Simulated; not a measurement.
# KMnF3: the cost of one run

Program: an electronic-structure code. Level of theory: DFT PBE+U, scalar-relativistic, plane waves, PAW. These are calculated values, not measurements.

## (1) The system as given

The structure is cubic, space group Pm-3m (No. 221). The conventional cell has a = 4.277 Å, b = 4.277 Å, c = 4.277 Å, α = 90.00°, β = 90.00°, γ = 90.00°. Around K (site symmetry m-3m) lie 12 F at 3.02 Å. Around Mn (site symmetry m-3m) lie 6 F at 2.14 Å. F (site symmetry 4/mmm) has 2 Mn at 2.14 Å and 4 K at 3.02 Å as nearest neighbours.

Structure file:

```
K Mn F
1.0
     4.27701    0.00000    0.00000
     0.00000    4.27701    0.00000
     0.00000    0.00000    4.27701
K Mn F
1 1 3
Direct
  0.50000 0.50000 0.50000
  0.00000 0.00000 0.00000
  0.50000 0.00000 0.00000
  0.00000 0.50000 0.00000
  0.00000 0.00000 0.50000
```

This cell was relaxed beforehand with the same method: volume 15.65 Å³/atom, gap on the mesh 2.70 eV, site moments up to 4.3 μB.

## (2) The cell as listed, for comparison

The input, input.yaml:

```yaml
crystal:
  lattice:
    - [4.1893, 0.0, 0.0]
    - [0.0, 4.1893, 0.0]
    - [0.0, 0.0, 4.1893]
  atoms:
    - { symbol: K, position: [0.5, 0.5, 0.5] }
    - { symbol: Mn, position: [0.0, 0.0, 0.0], spin: 4.69 }
    - { symbol: F, position: [0.5, 0.0, 0.0] }
    - { symbol: F, position: [0.0, 0.5, 0.0] }
    - { symbol: F, position: [0.0, 0.0, 0.5] }
basis:
  ecutwfc: 420
kpoints:
  mp_grid: { grid: [6, 6, 6] }
hamiltonian:
  xc: pbe
  hubbard: { sites: [{ species: Mn, l: d, u_eff: 3.9 }] }
scf:
  occupations: { method: gaussian, width: 0.02 }
output:
  forces: true
  stress: true
  eigenvalues: true
  populations: true
magnetization:
  spin_polarized: true
```

Run with:

```console
dft run input.yaml --threads 2 --pin off --max-ram 5120MiB --backend cpu --events-out ev --progress --plain --runs-dir out
```

**Question.** How long does this run take on 2 threads of Arm Neoverse V1, shared host, and how much memory does it need?

About 5.8 s, with a peak of 0.42 GiB.
